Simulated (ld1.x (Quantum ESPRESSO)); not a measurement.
# Pseudopotential generation for lanthanum: TM, PBE

Do these settings give a usable potential? It is generated, then checked for transferability, scattering, ghosts and hardness.

Method: ld1.x (Quantum ESPRESSO) 7.5, PBE, scalar-relativistic.

### 1 The atom and the settings

The settings as typed:

```
element                 : lanthanum (La, Z = 57)
type                    : norm-conserving Troullier–Martins (Kleinman–Bylander form)
frozen core             : [Xe]
valence charge          : 3
reference configuration : 4f0 5d1 6s2 6p0
partial waves           : 6s (bound): rc 2.80 bohr; 5d (bound): rc 3.95 bohr; 4f (bound, empty): rc 1.45 bohr; 6p (bound, empty): rc 3.80 bohr
local potential         : the p channel
core correction         : not asked for
```

The outer shells as boxes (Hund's rule for the drawing; the calculation is spin-unpolarised):

```
[Xe] core
4f [  ][  ][  ][  ][  ][  ][  ]
5d [↑ ][  ][  ][  ][  ]
6s [↑↓]
6p [  ][  ][  ]
```

The nodes and maxima of the atom's own shells, from an earlier all-electron run, set the scale for the radii.

All-electron outer shells of the reference configuration (PBE, scalar-relativistic, ld1.x):

| shell | level (eV) | outermost node (bohr) | outermost maximum (bohr) |
| --- | --- | --- | --- |
| 5s | -38.92 | 0.77 | 1.41 |
| 5p | -22.40 | 0.83 | 1.58 |
| 4f | -4.35 | – | 0.75 |
| 6s | -3.68 | 1.86 | 3.84 |
| 5d | -3.09 | 0.95 | 2.21 |
| 6p | -1.35 | 2.21 | 4.93 |

### 2 Generating the potential

La.in

```
 &input
   title='La', zed=57., rel=1, dft='PBE', iswitch=3,
   config='[Xe] 4f0 5d1 6s2 6p0',
   nld=4, rlderiv=4.30, eminld=-2.0, emaxld=5.0, deld=0.02
 /
 &inputp
   pseudotype=2, tm=.true., lloc=1,
   nlcc=.false.,
   file_pseudopw='La.UPF', file_wfcaegen='ae.wfc', file_wfcncgen='nc.wfc', file_beta='beta', file_chi='chi'
 /
4
6S  1  0   2.00   0.00  2.80  2.80  0.0
5D  3  2   1.00   0.00  3.95  3.95  0.0
4F  4  3   0.00   0.00  1.45  1.45  0.0
6P  2  1   0.00   0.00  3.80  3.80  0.0
 &test
   configts(1)='4f0 5d1 6s2 6p0'
 /
```

The run is started by

```bash
$ ld1.x < La.in > La.out
```

What the program wrote to La.out (without the banner and most projector matrices):

```text
     Program LD1 v.7.5
     --------------------------- All-electron run ----------------------------

     La
     scalar relativistic calculation

     atomic number is 57.00
     dft =PBE   lsd =0 sic =0 latt =0  beta=0.20 tr2=1.0E-14
     Exchange-correlation= PBE
                           (   1   4   3   4   0   0   0)
     mesh =1253 r(mesh) = 100.17801 a.u. xmin = -7.00 dx = 0.01250
     1 Ry =  13.60569312 eV, c = 137.03599908

     n l     nl                  e(Ry)          e(Ha)          e(eV)
     1 0     1S 1( 2.00)     -2848.2624     -1424.1312    -38752.5841
     2 0     2S 1( 2.00)      -453.4136      -226.7068     -6169.0067
     2 1     2P 1( 6.00)      -406.3601      -203.1801     -5528.8112
     3 0     3S 1( 2.00)       -96.9800       -48.4900     -1319.4804
     3 1     3P 1( 6.00)       -81.9569       -40.9784     -1115.0800
     4 0     4S 1( 2.00)       -19.5843        -9.7922      -266.4581
     4 1     4P 1( 6.00)       -14.6996        -7.3498      -199.9978
     3 2     3D 1(10.00)       -60.3798       -30.1899      -821.5086
     5 0     5S 1( 2.00)        -2.8608        -1.4304       -38.9238
     5 1     5P 1( 6.00)        -1.6464        -0.8232       -22.4001
     4 2     4D 1(10.00)        -7.6327        -3.8164      -103.8486
     4 3     4F 1( 0.00)        -0.3194        -0.1597        -4.3451
     5 2     5D 1( 1.00)        -0.2271        -0.1136        -3.0902
     6 0     6S 1( 2.00)        -0.2704        -0.1352        -3.6794
     6 1     6P 1( 0.00)        -0.0994        -0.0497        -1.3518

     final scf error:  7.1E-15 reached in  24 iterations

     Etot =  -16986.577802 Ry,   -8493.288901 Ha, -231114.164786 eV

     Ekin =   17968.644727 Ry,    8984.322364 Ha,  244475.865997 eV
     Encl =  -41108.807198 Ry,  -20554.403599 Ha, -559313.815392 eV
     Eh   =    6559.768131 Ry,    3279.884065 Ha,   89250.192146 eV
     Exc  =    -406.183462 Ry,    -203.091731 Ha,   -5526.407536 eV

     normalization and overlap integrals

     s(1S/1S) =  1.000000  <r> =   0.0251  <r2> =    0.0009  r(max) =   0.0161
     s(2S/2S) =  1.000000  <r> =   0.1074  <r2> =    0.0136  r(max) =   0.0914
     s(2P/2P) =  1.000000  <r> =   0.0942  <r2> =    0.0108  r(max) =   0.0729
     s(3S/3S) =  1.000000  <r> =   0.2852  <r2> =    0.0929  r(max) =   0.2610
     s(3P/3P) =  1.000000  <r> =   0.2832  <r2> =    0.0930  r(max) =   0.2546
     s(4S/4S) =  1.000000  <r> =   0.6542  <r2> =    0.4827  r(max) =   0.6108
     s(4P/4P) =  1.000000  <r> =   0.6931  <r2> =    0.5459  r(max) =   0.6341
     s(3D/3D) =  1.000000  <r> =   0.2600  <r2> =    0.0797  r(max) =   0.2111
     s(5S/5S) =  1.000000  <r> =   1.5570  <r2> =    2.7222  r(max) =   1.4112
     s(5P/5P) =  1.000000  <r> =   1.8039  <r2> =    3.6867  r(max) =   1.5792
     s(4D/4D) =  1.000000  <r> =   0.7675  <r2> =    0.6831  r(max) =   0.6750
     s(4F/4F) =  1.000000  <r> =   1.1808  <r2> =    1.8762  r(max) =   0.7460
     s(5D/5D) =  1.000000  <r> =   3.0007  <r2> =   10.8668  r(max) =   2.2132
     s(6S/6S) =  1.000000  <r> =   4.4227  <r2> =   22.1303  r(max) =   3.8361
     s(6P/6P) =  1.000000  <r> =   5.9851  <r2> =   41.0268  r(max) =   4.9256

     ------------------------ End of All-electron run ------------------------

     --------------------- Generating NC pseudopotential ---------------------

      Generating local pot.: lloc=1, matching radius rcloc =   3.8000

      Wfc   6S  rcut= 2.807  Using Troullier-Martins method

      Wfc   5D  rcut= 3.983  Using Troullier-Martins method

      Wfc   4F  rcut= 1.465  Using Troullier-Martins method

     ------------------- End of pseudopotential generation -------------------

     [... the all-electron block is printed once more ...]


     Computing logarithmic derivative in   4.31984
     Computing logarithmic derivative in   4.31984
     Computing the partial wave expansion
     R is outside the sphere for l=    0 j= 0.00
       no projector for channel:   1
     R is outside the sphere for l=    2 j= 0.00
     R is outside the sphere for l=    3 j= 0.00

     ---------------------- Testing the pseudopotential ----------------------

     La
     scalar relativistic calculation

     atomic number is 57.00   valence charge is  3.00
     dft =PBE   lsd =0 sic =0 latt =0  beta=0.20 tr2=1.0E-14
     mesh =1253 r(mesh) = 100.17801 xmin = -7.00 dx = 0.01250

     n l     nl             e AE (Ry)        e PS (Ry)    De AE-PS (Ry)
     4 3     4F   1( 0.00)       -0.31936       -0.31935       -0.00001
     3 2     5D   1( 1.00)       -0.22713       -0.22713        0.00000
     1 0     6S   1( 2.00)       -0.27043       -0.27043       -0.00000
     2 1     6P   1( 0.00)       -0.09935       -0.09935        0.00000

     eps = 2.6E-15  iter =  4

     Etot =  -16986.577802 Ry,   -8493.288901 Ha, -231114.164786 eV
     Etotps =    -2.562560 Ry,      -1.281280 Ha,     -34.865411 eV

     Ekin =       1.785257 Ry,       0.892629 Ha,      24.289663 eV
     Encl =      -4.040605 Ry,      -2.020303 Ha,     -54.975237 eV
     Ehrt =       2.049005 Ry,       1.024503 Ha,      27.878139 eV
     Ecxc =      -0.868158 Ry,      -0.434079 Ha,     -11.811892 eV
     Epseu=      -1.488060 Ry,      -0.744030 Ha,     -20.246084 eV

     ---------------------- End of pseudopotential test ----------------------
```

It took 1.5 s on 1 thread of Neoverse-V2, shared host. (Generation and the later configuration tests together.)

All-electron and pseudo partial waves u(r) = r·R(r), from the program's wave files:

```
r (bohr)    6s AE   6s PS    5d AE   5d PS
   0.198  -0.1085  0.0587   0.1611  0.0022
   0.395   0.0988  0.1086  -0.1495  0.0170
   0.593   0.1365  0.1434  -0.2754  0.0540
   0.790  -0.0372  0.1599  -0.1605  0.1165
   0.988  -0.1952  0.1610   0.0398  0.2023
   1.185  -0.2585  0.1534   0.2330  0.3016
   1.383  -0.2356  0.1451   0.3885  0.4029
   1.580  -0.1566  0.1427   0.4984  0.4927
   1.778  -0.0492  0.1514   0.5682  0.5622
   1.975   0.0648  0.1754   0.6052  0.6064
   2.173   0.1734  0.2186   0.6181  0.6260
   2.370   0.2688  0.2798   0.6140  0.6248
   2.568   0.3493  0.3501   0.5986  0.6088
   2.765   0.4135  0.4135   0.5761  0.5836
   2.963   0.4633  0.4633   0.5494  0.5538
   3.160   0.4995  0.4995   0.5206  0.5227
   3.358   0.5243  0.5243   0.4910  0.4917
   3.555   0.5390  0.5390   0.4615  0.4616
   3.753   0.5452  0.5452   0.4323  0.4323
   3.950   0.5442  0.5442   0.4040  0.4040
   4.148   0.5372  0.5372   0.3764  0.3764
   4.345   0.5252  0.5252   0.3500  0.3500
   4.542   0.5094  0.5094   0.3247  0.3247
   4.740   0.4904  0.4904   0.3005  0.3005
   4.938   0.4691  0.4691   0.2776  0.2776
   5.135   0.4463  0.4463   0.2560  0.2560
```

(Continued in part 2 of 2.)
